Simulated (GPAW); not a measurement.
# MoI (P4/mmm) in GPAW: notebook, part 2 of 2

GPAW 26.7.0.

### Step 4. Relaxation of cell and atoms, PBE+D4

Contents of run.py:

```python
from ase.calculators.mixing import SumCalculator
from ase.filters import FrechetCellFilter
from ase.io import read, write
from ase.optimize import BFGS
from dftd4.ase import DFTD4
from gpaw import GPAW, PW

atoms = read('POSCAR')

calc = GPAW(mode=PW(600),
            xc='PBE',
            kpts={'size': (7, 7, 5), 'gamma': True},
            occupations={'name': 'fermi-dirac', 'width': 0.05},
            nbands=21,
            convergence={'density': 1e-05, 'forces': 0.0001},
            maxiter=150,
            txt='gpaw.txt')
atoms.calc = SumCalculator([calc, DFTD4(method='pbe')])
opt = BFGS(FrechetCellFilter(atoms), trajectory='relax.traj', logfile='-')
done = opt.run(fmax=0.02, steps=60)
calc.write('gs.gpw')
write('result.traj', atoms)
print('Converged:', done)
print('Cell:', atoms.cell.cellpar().round(4))
print('Volume:', round(atoms.get_volume(), 4))
print(atoms.get_scaled_positions().round(5))
```

Contents of POSCAR:

```
MoI
1.0
    3.6232628200      0.0000000000      0.0000000000
    0.0000000000      3.6232628200      0.0000000000
    0.0000000000      0.0000000000      5.0420814100
Mo I
1 1
Direct
    0.5000000000      0.5000000000      0.5000000000
    0.0000000000      0.0000000000      0.5000000000
```

On the command line:

```bash
OMP_NUM_THREADS=1 python run.py
```

Wall time 4.3 min (1 thread of Intel Xeon 6975P-C (Granite Rapids), shared host); peak memory 0.32 GiB.

It converged, with:

```
Free energy                            : -10.5719 eV
Relaxed volume                         : 23.20 Å³/atom
Relaxed cell                           : a = 3.858 Å, b = 3.858 Å, c = 3.117 Å, α = 90.00°, β = 90.00°, γ = 90.00°
Space group after relaxing (to 0.05 Å) : P4/mmm (No. 123)
Energy gained by relaxing              : 898.6 meV/atom
Ionic steps                            : 24
Pressure after relaxing                : 0.1 GPa
Band gap on the k mesh                 : none (metal or under the smearing width)
Dispersion energy per atom             : -0.535 eV
```

Step by step:
```csv
step,energy change (eV),largest force (eV/Å),pressure (GPa),volume (Å³)
1,0.0000,0.0000,10.14,66.19
2,-0.2945,0.0000,3.96,69.23
3,-0.4490,0.0000,1.08,72.05
4,-0.4627,0.0000,-6.25,75.66
5,-0.5418,0.0000,-4.35,73.32
6,-0.5767,0.0000,1.21,69.94
7,-0.6616,0.0000,-1.03,68.96
8,-0.9725,0.0000,-5.80,63.90
9,-1.2482,0.0000,-3.71,59.64
10,-1.3365,0.0000,-9.01,57.19
11,-1.5741,0.0000,-8.87,53.47
12,-1.6179,0.0000,-5.82,48.98
13,-1.6331,0.0000,-5.12,48.33
14,-1.4564,0.0000,10.60,42.19
15,-1.6620,0.0000,-3.53,47.15
16,-1.6739,0.0000,-2.48,46.48
17,-1.6844,0.0000,0.22,45.04
18,-1.6844,0.0000,-0.18,45.24
19,-1.6858,0.0000,-0.82,45.65
20,-1.7034,0.0000,-0.19,45.56
21,-1.7623,0.0000,0.70,45.57
22,-1.6063,0.0000,4.64,46.49
23,-1.7971,0.0000,0.22,46.35
24,-1.7971,0.0000,0.11,46.40
```

Final structure:
```yaml
crystal:
  lattice:
    - [3.85809, 0.00000, 0.00000]
    - [0.00000, 3.85809, 0.00000]
    - [0.00000, 0.00000, 3.11709]
  atoms:
    - { symbol: Mo, position: [0.50000, 0.50000, 0.50000] }
    - { symbol: I, position: [0.00000, 0.00000, 0.50000] }
```

Levels at points of the mesh, in eV from the Fermi level:
```tsv
k point	band 7	band 8	band 9	band 10	band 11	band 12	band 13	band 14	band 15	band 16
(0.00, 0.00, 0.00)	-4.24	-2.99	-2.34	-1.36	-0.48	0.91	0.91	0.98	7.30	8.12
```

Caveat: the real-space grid changes only in steps as the cell moves; the volume moved by over 15 % at a fixed basis, so the end points are rough; an odd number of electrons without spin polarisation forces a metal; a magnetic or distorted state may lie lower.

### Step 5. Relaxation of cell and atoms, LDA

Edit run.py of step 4 so:

```diff
@@ -1,2 +1 @@
-from ase.calculators.mixing import SumCalculator
 from ase.filters import FrechetCellFilter
@@ -4,3 +3,2 @@
 from ase.optimize import BFGS
-from dftd4.ase import DFTD4
 from gpaw import GPAW, PW
@@ -10,3 +8,3 @@
 calc = GPAW(mode=PW(600),
-            xc='PBE',
+            xc='LDA',
             kpts={'size': (7, 7, 5), 'gamma': True},
@@ -17,3 +15,3 @@
             txt='gpaw.txt')
-atoms.calc = SumCalculator([calc, DFTD4(method='pbe')])
+atoms.calc = calc
 opt = BFGS(FrechetCellFilter(atoms), trajectory='relax.traj', logfile='-')
```

POSCAR is that of step 4.

Potentials or basis: the program's PAW data sets (release 1.2.1) made for this functional, pw.

On the command line:

```bash
OMP_NUM_THREADS=1 python run.py
```

Wall time 3.2 min (1 thread of Intel Xeon 6975P-C (Granite Rapids), shared host); peak memory 0.31 GiB.

It converged, with:

```yaml
Free_energy: -11.4153 eV
Relaxed_volume: 22.49 Å³/atom
Relaxed_cell: a = 3.814 Å, b = 3.814 Å, c = 3.091 Å, α = 90.00°, β = 90.00°, γ = 90.00°
Space_group_after_relaxing_to_0.05_Å: P4/mmm (No. 123)
Energy_gained_by_relaxing: 764.8 meV/atom
Ionic_steps: 19
Pressure_after_relaxing: 0.0 GPa
Band_gap_on_the_k_mesh: none (metal or under the smearing width)
```

Step by step:
```
step  energy change (eV)  largest force (eV/Å)  pressure (GPa)  volume (Å³)
   1              0.0000                0.0000            7.32        66.19
   2             -0.1580                0.0000            2.86        68.37
   3             -0.2353                0.0000           -1.15        70.39
   4             -0.2532                0.0000           -2.18        70.45
   5             -0.3235                0.0000           -5.04        69.06
   6             -0.4624                0.0000           -8.92        65.39
   7             -0.6073                0.0000          -11.89        61.89
   8             -0.7845                0.0000          -13.65        58.55
   9             -0.8278                0.0000          -13.11        55.39
  10             -0.8403                0.0000          -13.15        55.63
  11             -0.9147                0.0000          -13.34        56.37
  12             -0.9350                0.0000          -12.94        56.76
  13             -0.9530                0.0000          -12.76        56.58
  14             -1.3265                0.0000           -2.74        49.02
  15             -1.4850                0.0000           -2.61        46.96
  16             -1.4473                0.0000            4.01        42.72
  17             -1.5286                0.0000           -0.45        45.10
  18             -1.5292                0.0000            0.11        45.00
  19             -1.5297                0.0000            0.00        44.98
```

Final structure:
```cif
data_structure
_symmetry_space_group_name_H-M 'P 1'
_symmetry_Int_Tables_number 1
_cell_length_a 3.8145
_cell_length_b 3.8145
_cell_length_c 3.0914
_cell_angle_alpha 90.000
_cell_angle_beta 90.000
_cell_angle_gamma 90.000
_cell_volume 44.98
loop_
_atom_site_label
_atom_site_type_symbol
_atom_site_fract_x
_atom_site_fract_y
_atom_site_fract_z
_atom_site_occupancy
Mo1 Mo 0.50000 0.50000 0.50000 1
I1 I 0.00000 0.00000 0.50000 1
```

Levels at points of the mesh, in eV from the Fermi level:
```
           k point  band 9  band 10  band 11  band 12  band 13  band 14
(0.00, 0.00, 0.00)   -2.42    -1.45    -0.45     0.95     0.95     1.04
```

Caveat: the real-space grid changes only in steps as the cell moves; the volume moved by over 15 % at a fixed basis, so the end points are rough; an odd number of electrons without spin polarisation forces a metal; a magnetic or distorted state may lie lower. Spin-orbit coupling is left out, which matters for the levels of I.

### Step 6. Summary

```tsv
level	potentials or basis	gap on the mesh (eV)	pressure (GPa)	relaxed volume (Å³/atom)
PBE	GPAW PAW data sets (gpaw-data 1.2.1), pw	none	0.0	24.19
PBE+D3(BJ)	GPAW PAW data sets (gpaw-data 1.2.1), pw	none	0.0	22.97
PBE+D4	GPAW PAW data sets (gpaw-data 1.2.1), pw	none	0.1	23.20
LDA	the program's PAW data sets (release 1.2.1) made for this functional, pw	none	0.0	22.49
```

Alike in all rows: task relaxation of cell and atoms; no spin polarisation; cell relaxed; k mesh 7 × 7 × 5; cutoff (eV) 600; smearing fermi-dirac 0.05 eV.

Caveats: the real-space grid changes only in steps as the cell moves; the volume moved by over 15 % at a fixed basis, so the end points are rough; an odd number of electrons without spin polarisation forces a metal; a magnetic or distorted state may lie lower; this functional lacks dispersion, which binds the layers, so the pressure and a relaxed spacing across them are unreliable (some runs).

Total energies depend on the potentials used, so only differences within one code and one set of settings carry meaning.
